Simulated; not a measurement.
# Mn2O3: a trial structure relaxed

Where does Mn2O3 go from the start given, Mg3P2 type (Pn-3m, No. 224)?

Program: an electronic-structure code. Level of theory: DFT PBE, scalar-relativistic, plane waves, PAW. These are calculated values, not measurements.

### Step 1. The starting structure

The structure is cubic, space group Pn-3m (No. 224). The conventional cell has a = 4.885 Å, b = 4.885 Å, c = 4.885 Å, α = 90.00°, β = 90.00°, γ = 90.00°. Mn (site symmetry -3m) is surrounded by 6 O at 2.12 Å. Around O (site symmetry -42m) lie 4 Mn at 2.12 Å.

Coordinates:

```xyz
10
Lattice="4.8850 0.0000 0.0000 0.0000 4.8850 0.0000 0.0000 0.0000 4.8850" Properties=species:S:1:pos:R:3 pbc="T T T"
Mn    1.2212    1.2212    1.2212
Mn    1.2212    3.6637    3.6637
Mn    3.6637    3.6637    1.2212
Mn    3.6637    1.2212    3.6637
O     0.0000    2.4425    2.4425
O     0.0000    2.4425    0.0000
O     2.4425    0.0000    2.4425
O     0.0000    0.0000    2.4425
O     2.4425    0.0000    0.0000
O     2.4425    2.4425    0.0000
```

### Step 2. Quick check of gap, pressure and forces

input.yaml reads:

```yaml
crystal:
  lattice:
    - [4.8849676757, 0.0, 0.0]
    - [0.0, 4.8849676757, 0.0]
    - [0.0, 0.0, 4.8849676757]
  atoms:
    - { symbol: Mn, position: [0.25, 0.25, 0.25], spin: 4.0 }
    - { symbol: Mn, position: [0.25, 0.75, 0.75], spin: 4.0 }
    - { symbol: Mn, position: [0.75, 0.75, 0.25], spin: 4.0 }
    - { symbol: Mn, position: [0.75, 0.25, 0.75], spin: 4.0 }
    - { symbol: O, position: [0.0, 0.5, 0.5] }
    - { symbol: O, position: [0.0, 0.5, 0.0] }
    - { symbol: O, position: [0.5, 0.0, 0.5] }
    - { symbol: O, position: [0.0, 0.0, 0.5] }
    - { symbol: O, position: [0.5, 0.0, 0.0] }
    - { symbol: O, position: [0.5, 0.5, 0.0] }
basis:
  ecutwfc: 420
kpoints:
  mp_grid: { grid: [4, 4, 4] }
hamiltonian:
  xc: pbe
scf:
  occupations: { method: gaussian, width: 0.1 }
  lower_state_search: "off"
output:
  forces: true
  stress: true
  eigenvalues: true
  populations: true
magnetization:
  spin_polarized: true
```

Started as:

```bash
$ dft run input.yaml --threads 1 --pin off --max-ram 2560MiB --backend cpu --events-out ev --progress --plain --runs-dir out
```

Standard output, cut to the lines that bear on the results:

```text
Warning: RAYON_NUM_THREADS=1 ignored (pool sized by the plan → 1); use --threads N
[...]
Pseudopotentials: kind: paw
Pseudopotential: Mn, paw, valence charge 15, recommended cutoff 420 eV (normal), Mn.paw
Pseudopotential: O, paw, valence charge 6, recommended cutoff 420 eV (normal), O.paw
Functional definition: PBE
[...]
Crystal: 10 atoms, lattice volume = 116.570 Å³
Basis set: ecut = 420 eV, 2301 PW (Γ), exchange–correlation on 72×72×72 points (8 copies of the dense FFT grid, shifted against one another)
Bands: 68, of which v1, the nominal top of the filled ones, is band 48 counted from 1 (47 counted from 0)
Symmetry: 48 space group operations
Space group: Pn-3m (ITA 224), of the structure as read, at distance tolerance 4.9e-5 Å
[...]
  atom   7  O      0.00000000     0.00000000    -0.00000000
  atom   8  O      0.00000000    -0.00000000     0.00000000
[...]
--- Stress (GPa, compression-positive) ---
      -13.751874       0.000000       0.000000
        0.000000     -13.751874       0.000000
        0.000000       0.000000     -13.751874
  P = ⅓ Tr σ = -13.7519 GPa (-137.519 kbar)
--- Band table (eV; the first three rows and the last of 20) ---
[...]
--- Löwdin populations: 10 sites ---
  site symbol       q [e]    m [muB]
     0     Mn     13.7145     3.7284
     1     Mn     13.7145     3.7284
     2     Mn     13.7145     3.7284
     3     Mn     13.7145     3.7284
     4      O      6.7818    -0.0839
     5      O      6.7818    -0.0839
     6      O      6.7818    -0.0839
     7      O      6.7818    -0.0839
     8      O      6.7818    -0.0839
     9      O      6.7818    -0.0839
  spilling = 0.004696 (of n_electrons = 96.000000)
```

Run time: 15 s. Hardware: 1 thread of Arm Neoverse V2, shared host; peak memory 0.44 GiB.

Site by site:

```csv
atom,moment in the atom's sphere (μB),Löwdin electrons
Mn1,3.33,13.71
Mn2,3.33,13.71
Mn3,3.33,13.71
Mn4,3.33,13.71
O5,-0.10,6.78
O6,-0.10,6.78
O7,-0.10,6.78
O8,-0.10,6.78
O9,-0.10,6.78
O10,-0.10,6.78
```

The Löwdin counts miss 0.45 of the 96 electrons, which the atomic orbitals do not span, so they are no charges.

From the probe: pressure -13.8 GPa, largest force 0.00 eV/Å, gap on this mesh none (metal). Stress or forces are large, so a loose relaxation on a coarse mesh comes first.

### Step 3. Coarse relaxation

input.yaml reads:

```yaml
crystal:
  lattice:
    - [4.8849676757, 0.0, 0.0]
    - [0.0, 4.8849676757, 0.0]
    - [0.0, 0.0, 4.8849676757]
  atoms:
    - { symbol: Mn, position: [0.25, 0.25, 0.25], spin: 3.66 }
    - { symbol: Mn, position: [0.25, 0.75, 0.75], spin: 3.66 }
    - { symbol: Mn, position: [0.75, 0.75, 0.25], spin: 3.66 }
    - { symbol: Mn, position: [0.75, 0.25, 0.75], spin: 3.66 }
    - { symbol: O, position: [0.0, 0.5, 0.5], spin: -0.11 }
    - { symbol: O, position: [0.0, 0.5, 0.0], spin: -0.11 }
    - { symbol: O, position: [0.5, 0.0, 0.5], spin: -0.11 }
    - { symbol: O, position: [0.0, 0.0, 0.5], spin: -0.11 }
    - { symbol: O, position: [0.5, 0.0, 0.0], spin: -0.11 }
    - { symbol: O, position: [0.5, 0.5, 0.0], spin: -0.11 }
basis:
  ecutwfc: 420
kpoints:
  mp_grid: { grid: [4, 4, 4] }
hamiltonian:
  xc: pbe
scf:
  occupations: { method: gaussian, width: 0.1 }
  lower_state_search: "off"
output:
  forces: true
  stress: true
  eigenvalues: true
  populations: true
magnetization:
  spin_polarized: true
relax:
  adjacent_minimum: "off"
  f_tol: 0.04
  max_steps: 70
  cell: { stress_tol: 0.4 }
```

Started as:

```bash
$ dft run input.yaml --threads 1 --pin off --max-ram 2560MiB --backend cpu --events-out ev --progress --plain --runs-dir out
```

Standard output:

```text
Warning: RAYON_NUM_THREADS=1 ignored (pool sized by the plan → 1); use --threads N
Engine: dft, aarch64-unknown-linux-gnu
[... 4 set-up lines as earlier in the session ...]
  parameter kappa = 0.804
  parameter beta = 0.06672455060314922
  exchange = pbe_x(kappa = kappa, mu = beta*pi^2/3)
  correlation = pbe_c(beta = beta)
Crystal: 10 atoms, lattice volume = 116.570 Å³
Basis set: ecut = 420 eV, 2301 PW (Γ), exchange–correlation on 72×72×72 points (8 copies of the dense FFT grid, shifted against one another)
Bands: 67, of which v1, the nominal top of the filled ones, is band 48 counted from 1 (47 counted from 0)
[... 2 set-up lines as earlier in the session ...]
Magnetic group: BNS 224.110 (UNI 1612), of the structure as read, at distance tolerance 4.9e-5 Å
k-points: 10 of 64
Non-local potential: Mn, projectors of the file, l = 0: 3, l = 1: 2, l = 2: 3, l = 3: 1
Non-local potential: O, projectors of the file, l = 0: 2, l = 1: 2, l = 2: 1
PAW form: soft (Blöchl's): semilocal exchange-correlation on the pseudo side does not see the compensation charge
PAW one-centre angular grid: Mn, 590 points (default); XC on 64 Gauss nodes
PAW one-centre angular grid: O, 110 points (default); XC on 64 Gauss nodes
Initial density: superposition of atomic densities (chi_scale 0.1, normalization cell, long waves kept (reshape's long-wave potential 0.01 eV rms))
Starting moments: Σ|m| = 15.3 μB on 10 of 10 sites
Initial wavefunctions: pseudopotential atomic-orbital guess
Functional: x = pbe(κ = 0.804, μ = 0.2195149727645171), c = pbe(β = 0.06672455060314922)
SCF iter   1: F=—  HF=-19010.773362 eV  |F-HF|=—  |Δ(HF+E_count)|=         —  Δρ=2.97e-1 (↑1.57e-1 ↓2.97e-1)  dr2=2.31e2  dr2_m=7.99e0  M=8.115 μB ∫|m|=9.067 μB  β_m=0.30  ethr=3.10e-3  ⟨swp⟩=5.0  Hψ=4204  notcnv=0  defer=14
preconditioner: auto → Kerker (q_TF=auto, 2.641 Å⁻¹)  [metal: Δε(μ)=0.069 eV  Ē_g=9.478 eV  σ=0.100 eV  W_gap=0.36  n_scr=32 (ndim 8)  ℏωp=27.5 eV  f_vac=0.000  D(μ)=11.59/eV (n_scr^D=146)]
spin=Collinear: Kerker preconditioning applied to the charge; magnetization (m = ρ↑ − ρ↓) channel mixes plain (no charge-response kernel on spin).
SCF iter   2: F=—  HF=-19002.448673 eV  |F-HF|=—  |Δ(HF+E_count)|=    8.32e0  Δρ=1.14e-1 (↑1.02e-1 ↓1.14e-1)  dr2=4.03e1  dr2_m=9.84e-1  M=14.253 μB ∫|m|=14.543 μB  β_m=0.30  ethr=3.10e-3  ⟨swp⟩=4.0  Hψ=3366  notcnv=0  defer=137
SCF iter   3: F=—  HF=-18997.088067 eV  |F-HF|=—  |Δ(HF+E_count)|=    5.36e0  Δρ=6.24e-2 (↑3.89e-2 ↓6.24e-2)  dr2=6.98e0  dr2_m=9.27e-1  M=14.383 μB ∫|m|=14.961 μB  β_m=1.00  ethr=3.10e-3  ⟨swp⟩=3.0  Hψ=2917  notcnv=0  defer=117
SCF iter   4: F=—  HF=-18997.168457 eV  |F-HF|=—  |Δ(HF+E_count)|=   8.04e-2  Δρ=3.82e-2 (↑3.82e-2 ↓2.87e-2)  dr2=4.69e0  dr2_m=5.36e-2  M=13.758 μB ∫|m|=15.065 μB  β_m=1.00  ethr=3.10e-3  ⟨swp⟩=3.0  Hψ=2816  notcnv=0  defer=120
SCF iter   5: F=—  HF=-18996.984951 eV  |F-HF|=—  |Δ(HF+E_count)|=   1.84e-1  Δρ=1.47e-2 (↑7.57e-3 ↓1.47e-2)  dr2=4.07e-1  dr2_m=4.75e-2  M=14.156 μB ∫|m|=15.278 μB  β_m=0.30  ethr=3.10e-3  ⟨swp⟩=2.2  Hψ=2033  notcnv=0  defer=124
Mixer restart at iter 5: flushing history
spin-set hold released at iteration 5 (site moments contracting): the magnetisation degrees of freedom join the quasi-Newton model from the next iteration; the mixer history was flushed
SCF iter   6: F=—  HF=-18997.081880 eV  |F-HF|=—  |Δ(HF+E_count)|=   9.69e-2  Δρ=7.41e-3 (↑6.37e-3 ↓7.41e-3)  dr2=6.06e-2  dr2_m=3.78e-2  M=14.131 μB ∫|m|=15.351 μB  β_m=0.46  ethr=4.24e-4  ⟨swp⟩=2.1  Hψ=1751  notcnv=0  defer=127
SCF iter   7: F=—  HF=-18997.193093 eV  |F-HF|=—  |Δ(HF+E_count)|=   1.11e-1  Δρ=8.35e-3 (↑4.11e-3 ↓8.35e-3)  dr2=9.34e-2  dr2_m=2.83e-2  M=14.327 μB ∫|m|=15.514 μB  β_m=0.68  ethr=6.31e-5  ⟨swp⟩=2.4  Hψ=1857  notcnv=0  defer=127
SCF iter   8: F=—  HF=-18997.227681 eV  |F-HF|=—  |Δ(HF+E_count)|=   3.46e-2  Δρ=2.48e-3 (↑2.48e-3 ↓1.46e-3)  dr2=1.01e-2  dr2_m=2.45e-3  M=14.490 μB ∫|m|=15.750 μB  β_m=0.84  ethr=6.31e-5  ⟨swp⟩=2.1  Hψ=1946  notcnv=0  defer=127
SCF iter   9: F=—  HF=-18997.231701 eV  |F-HF|=—  |Δ(HF+E_count)|=   4.02e-3  Δρ=8.73e-4 (↑8.73e-4 ↓7.04e-4)  dr2=2.98e-3  dr2_m=3.01e-4  M=14.542 μB ∫|m|=15.804 μB  β_m=0.85  ethr=1.06e-5  ⟨swp⟩=2.1  Hψ=1660  notcnv=0  defer=125
SCF iter  10: F=—  HF=-18997.231926 eV  |F-HF|=—  |Δ(HF+E_count)|=   2.25e-4  Δρ=5.89e-4 (↑5.89e-4 ↓2.45e-4)  dr2=4.76e-4  dr2_m=1.12e-4  M=14.550 μB ∫|m|=15.821 μB  β_m=0.93  ethr=3.10e-6  ⟨swp⟩=2.2  Hψ=1865  notcnv=0  defer=125
SCF iter  11: F=—  HF=-18997.232030 eV  |F-HF|=—  |Δ(HF+E_count)|=   1.04e-4  Δρ=2.10e-4 (↑1.61e-4 ↓2.10e-4)  dr2=2.74e-5  dr2_m=2.75e-5  M=14.529 μB ∫|m|=15.809 μB  β_m=0.96  ethr=4.96e-7  ⟨swp⟩=2.0  Hψ=1756  notcnv=0  defer=125
SCF iter  12: F=—  HF=-18997.232014 eV  |F-HF|=—  |Δ(HF+E_count)|=   1.65e-5  Δρ=9.87e-5 (↑7.53e-5 ↓9.87e-5)  dr2=2.52e-5  dr2_m=2.49e-6  M=14.516 μB ∫|m|=15.800 μB  β_m=0.98  ethr=2.86e-8  ⟨swp⟩=2.0  Hψ=1999  notcnv=0  defer=125
SCF iter  13: F=—  HF=-18997.232014 eV  |F-HF|=—  |Δ(HF+E_count)|=   1.09e-7  Δρ=2.13e-5 (↑2.13e-5 ↓1.41e-5)  dr2=8.60e-7  dr2_m=1.43e-7  M=14.513 μB ∫|m|=15.798 μB  β_m=0.99  ethr=2.63e-8  ⟨swp⟩=2.1  Hψ=1651  notcnv=0  defer=125
SCF iter  14: F=—  HF=-18997.232014 eV  |F-HF|=—  |Δ(HF+E_count)|=   4.52e-7  Δρ=9.60e-6 (↑7.72e-6 ↓9.60e-6)  dr2=3.00e-7  dr2_m=8.72e-9  M=14.512 μB ∫|m|=15.798 μB  β_m=1.00  ethr=8.96e-10  ⟨swp⟩=2.0  Hψ=1804  notcnv=0  defer=125
SCF iter  15: F=—  HF=-18997.232014 eV  |F-HF|=—  |Δ(HF+E_count)|=   2.10e-7  Δρ=9.01e-6 (↑6.10e-6 ↓9.01e-6)  dr2=2.35e-7  dr2_m=8.00e-9  M=14.512 μB ∫|m|=15.798 μB  β_m=0.95  ethr=3.12e-10  ⟨swp⟩=2.2  Hψ=2006  notcnv=0  defer=125
SCF iter  16: F=-18997.232014 eV  HF=-18997.232014 eV  |F-HF|=8.71e-9  |Δ(HF+E_count)|=   5.55e-9  Δρ=2.17e-6 (↑1.63e-6 ↓2.17e-6)  dr2=1.74e-8  dr2_m=1.31e-10  M=14.512 μB ∫|m|=15.798 μB  ethr=1.04e-10  ⟨swp⟩=8.5  Hψ=5113  notcnv=0
SCF 1 converged in 16 iterations: F = -18997.232014 eV  dr2 = 1.74e-8
relax step   1: F+E_penalty+E_count = -18997.23201440 eV  Δ(F+E_penalty+E_count) = +0.000e0 eV  max|allowed force component| = 9.021e-18 eV/Å  Δτ_max = 0.0000 Å  P = -13.751 GPa  Ω = 116.570 Å³  (16 SCF iters, dr2 threshold 1.00e-7 eV, accepted)
[... from here on, the SCF cycles and remarks between the steps are left out ...]
relax step   2: F+E_penalty+E_count = -18997.75446661 eV  Δ(F+E_penalty+E_count) = -5.225e-1 eV  max|allowed force component| = 3.423e-17 eV/Å  Δτ_max = 0.0000 Å  P = -8.273 GPa  Ω = 109.771 Å³  energy of the carried Pulay correction = +2.838e-2 eV  (9 SCF iters, dr2 threshold 1.00e-6 eV, accepted)
relax step   3: F+E_penalty+E_count = -18997.91023147 eV  Δ(F+E_penalty+E_count) = -1.558e-1 eV  max|allowed force component| = 1.781e-17 eV/Å  Δτ_max = 0.0000 Å  P = +5.217 GPa  Ω = 100.896 Å³  energy of the carried Pulay correction = +6.810e-2 eV  (8 SCF iters, dr2 threshold 1.00e-6 eV, accepted)
relax step   4: F+E_penalty+E_count = -18997.94134584 eV  Δ(F+E_penalty+E_count) = -3.111e-2 eV  max|allowed force component| = 1.527e-17 eV/Å  Δτ_max = 0.0000 Å  P = -0.006 GPa  Ω = 103.697 Å³  energy of the carried Pulay correction = +5.521e-2 eV  (7 SCF iters, dr2 threshold 1.00e-6 eV, accepted)
relax step   5: F+E_penalty+E_count = -18997.91206872 eV  Δ(F+E_penalty+E_count) = +2.928e-2 eV  max|allowed force component| = 2.070e-17 eV/Å  Δτ_max = 0.0000 Å  P = -0.565 GPa  Ω = 103.697 Å³  stress off target by 5.65e-1 GPa  SCF on the basis re-selected at this cell (its energy is not comparable with the rows above)  (7 SCF iters)
relax step   6: F+E_penalty+E_count = -18997.91408012 eV  Δ(F+E_penalty+E_count) = -2.011e-3 eV  max|allowed force component| = 5.493e-18 eV/Å  Δτ_max = 0.0000 Å  P = -0.007 GPa  Ω = 103.366 Å³  energy of the carried Pulay correction = +1.415e-3 eV  (6 SCF iters, dr2 threshold 7.99e-7 eV, accepted)
relax step   7: F+E_penalty+E_count = -18997.91137526 eV  Δ(F+E_penalty+E_count) = +2.705e-3 eV  max|allowed force component| = 7.864e-18 eV/Å  Δτ_max = 0.0000 Å  P = -0.023 GPa  Ω = 103.366 Å³  stress off target by 2.28e-2 GPa  SCF on the basis re-selected at this cell (its energy is not comparable with the rows above)  (6 SCF iters)
basis re-selected at this cell: Δ(F+E_penalty+E_count) = +2.705e-3 eV, ΔP = -0.016 GPa vs the last step (what re-selecting the basis moved, of the pressure what is left beyond the Pulay correction that the steps carried, after the strain that the cell walked since its last selection, with what the two solves' SCF thresholds leave and, on support functions, any second-order correction that the steps lacked; it is no measure of the basis error at this ecutwfc). This SCF's stress stands 2.28e-2 GPa from its target on what of the cell is left free (relax.cell.stress_tol is 4.00e-1 GPa) and its largest allowed force component is 7.86e-18 eV/Å (relax.f_tol is 4.00e-2 eV/Å): within both
SCF converged after 6 iterations
Magnetization: 13.0810 μB (54.5405 up, 41.4595 down)
Absolute magnetization: 14.0797 μB (∫|ρ↑−ρ↓|, with the PAW one-centre terms)
Spin contamination: 0.3497 ħ² per cell (⟨S²⟩ above its minimum at these occupations)
Per-site moments (μB) at R_I (Å): [(2.954578709283548, 0.8382707709781969), (2.9545787092835454, 0.8382707709781967), (2.9545787092835485, 0.8382707709781966), (2.9545787092835436, 0.8382707709781967), (-0.07344192611018921, 0.8382707709781969), (-0.07344192611018886, 0.8382707709781967), (-0.07344192611018917, 0.8382707709781969), (-0.07344192611018877, 0.8382707709781969), (-0.07344192611018889, 0.8382707709781967), (-0.0734419261101892, 0.8382707709781966)]
Free energy (F): -18997.911375 eV
Harris-Foulkes:  -18997.911375 eV  (|F-HF|=7.39e-10)
Internal energy: -18997.893120 eV  (E = F + TS)
E sigma→0 (E₀):  -18997.902248 eV
Entropy (-TS):   -0.018255 eV (-1.826 meV/atom)
Fermi energy:    12.063644 eV
--- Per-component energies (eV) ---
  E_band       = -1116.324432
  E_kinetic    = 2246.494419
  E_local      = -10227.686457  (includes V_loc(G=0)·N_el)
  E_nonlocal   = 1265.399510
  E_hartree    = 4070.833077
  E_xc         = -890.477447
  E_vxc        = -1137.823015  (∫ρ·V_xc dr)
  E_paw        = -6147.797882  (= ΣΔE_a)
  E_vpaw       = -1404.392033  (= ΣTr[D̂ρ^β])
  E_aug_tail   = 0.014303  (compensation charges beyond the density's cutoff)
  E_ewald      = -9314.672643
  E_smearing   = -0.018255  (= −TS)
  E_closure    = -0.000000  (closes the sum)
  Σ components = -18997.911375   (vs F -18997.911375, Δ=0.00e0)
--- Forces (eV/Å), atoms counted from 1 ---
  atom   1  Mn     0.00000000    -0.00000000    -0.00000000
  atom   2  Mn     0.00000000     0.00000000    -0.00000000
  atom   3  Mn    -0.00000000     0.00000000     0.00000000
  atom   4  Mn    -0.00000000     0.00000000    -0.00000000
  atom   5  O      0.00000000     0.00000000    -0.00000000
  atom   6  O      0.00000000     0.00000000     0.00000000
  atom   7  O     -0.00000000    -0.00000000    -0.00000000
  atom   8  O      0.00000000     0.00000000     0.00000000
  atom   9  O      0.00000000    -0.00000000     0.00000000
  atom  10  O     -0.00000000    -0.00000000    -0.00000000
  max |Σ_I F_I| component: 2.31e-18 eV/Å
--- Stress (GPa, compression-positive) ---
       -0.022784       0.000000      -0.000000
        0.000000      -0.022784       0.000000
        0.000000       0.000000      -0.022784
  P = ⅓ Tr σ = -0.0228 GPa (-0.228 kbar)
--- Band table (eV; the first three rows and the last of 20) ---
  k-point 0 ↑: bands = ["-70.0588", "-70.0546", "-70.0546", "-70.0546", "-38.8890", "-38.8890", "-38.8609", "-38.8609", "-38.8609", "-38.8504", "-38.8504", "-38.8504", "-38.6044", "-38.5815", "-38.5815", "-38.5815", "-8.8513", "-7.4380", "-7.4380", "-6.5155", "-6.5155", "-5.5960", "3.4674", "3.4674", "3.4674", "5.4431", "5.4431", "5.4431", "5.6535", "5.6535", "5.6535", "7.4431", "7.4431", "7.4431", "7.7659", "7.7659", "7.7659", "7.9979", "8.8744", "8.8744", "9.1332", "9.1332", "9.1332", "9.2292", "9.2292", "9.2292", "10.2494", "10.2494", "10.2494", "10.5841", "10.5841", "10.6024", "10.6024", "10.6024", "12.9519", "12.9519", "12.9519", "13.1006", "13.1006", "13.1006", "14.2415", "14.8151", "21.7494", "21.7494", "21.7494", "22.7150", "22.7150"]
[... 3 lines left out ...]
--- Relaxed structure (5 steps of the walk, 5 accepted, 2 SCFs on fresh bases) ---
  F+E_penalty+E_count = -18997.91137526 eV   max|allowed force component| = 7.864e-18 eV/Å   (the final SCF, on the basis selected at the relaxed cell)
  cell:  # Å, volume = 103.3664 Å³
    - [4.693099202696311, -2.8407466679711725e-33, -1.1234591342258874e-34]
    - [-2.8407466679711725e-33, 4.693099202696311, 0.0]
    - [1.1716073828355682e-33, 0.0, 4.6930992026963105]
  atoms:
    - { symbol: Mn, position: [0.25, 0.25, 0.24999999999999997] }
    - { symbol: Mn, position: [0.25, 0.7499999999999999, 0.75] }
    - { symbol: Mn, position: [0.7499999999999999, 0.7499999999999999, 0.24999999999999997] }
    - { symbol: Mn, position: [0.7499999999999999, 0.25, 0.75] }
    - { symbol: O, position: [-3.432835190924278e-35, 0.5, 0.49999999999999994] }
    - { symbol: O, position: [-1.7901000421264842e-35, 0.5, 2.3021393046199174e-35] }
    - { symbol: O, position: [0.5, -2.135555693437166e-36, 0.49999999999999994] }
    - { symbol: O, position: [-9.757365513795807e-35, 2.414820668732766e-35, 0.49999999999999994] }
    - { symbol: O, position: [0.5, 6.028837996087921e-35, -6.547839632161231e-36] }
    - { symbol: O, position: [0.5, 0.5, 1.809318759980577e-35] }
--- Löwdin populations: 10 sites ---
  site symbol       q [e]    m [muB]
     0     Mn     13.7878     3.3348
     1     Mn     13.7878     3.3348
     2     Mn     13.7878     3.3348
     3     Mn     13.7878     3.3348
     4      O      6.7389    -0.0539
     5      O      6.7389    -0.0539
     6      O      6.7389    -0.0539
     7      O      6.7389    -0.0539
     8      O      6.7389    -0.0539
     9      O      6.7389    -0.0539
  spilling = 0.004327 (of n_electrons = 96.000000)
```

It took 74 s on 1 thread of Arm Neoverse V2, shared host; peak memory 0.46 GiB.

The steps of the relaxation:

```csv
step,E - E(step 1) (eV/cell),largest force component (eV/Å),pressure (GPa),volume (Å³)
1,0.0000,0.0000,-13.75,116.57
2,-0.5225,0.0000,-8.27,109.77
3,-0.6782,0.0000,5.22,100.90
4,-0.7093,0.0000,-0.01,103.70
5,-0.6801,0.0000,-0.57,103.70
6,-0.6821,0.0000,-0.01,103.37
7,-0.6794,0.0000,-0.02,103.37
```

Step 1 is the start. Steps 5, 7 each repeat the geometry before them on a plane-wave basis chosen anew, so the energy can jump there without any move.

|  | before | after | change |
| --- | --- | --- | --- |
| a (Å) | 4.885 | 4.693 | -3.9 % |
| b (Å) | 4.885 | 4.693 | -3.9 % |
| c (Å) | 4.885 | 4.693 | -3.9 % |
| volume (Å³/atom) | 11.66 | 10.34 | -11.3 % |
| shortest distance (Å) | 2.115 | 2.032 | -3.9 % |
| space group (0.01 Å) | Pn-3m | Pn-3m | same |

Forces and stress were held to the start's 48 operations: a distortion of lower symmetry was not tested.

By site:

```csv
atom,moment in the atom's sphere (μB),Löwdin electrons
Mn1,2.95,13.79
Mn2,2.95,13.79
Mn3,2.95,13.79
Mn4,2.95,13.79
O5,-0.07,6.74
O6,-0.07,6.74
O7,-0.07,6.74
O8,-0.07,6.74
O9,-0.07,6.74
O10,-0.07,6.74
```

The Löwdin counts miss 0.42 of the 96 electrons, which the atomic orbitals do not span, so they are no charges.

(Part 1 of 3 ends here.)
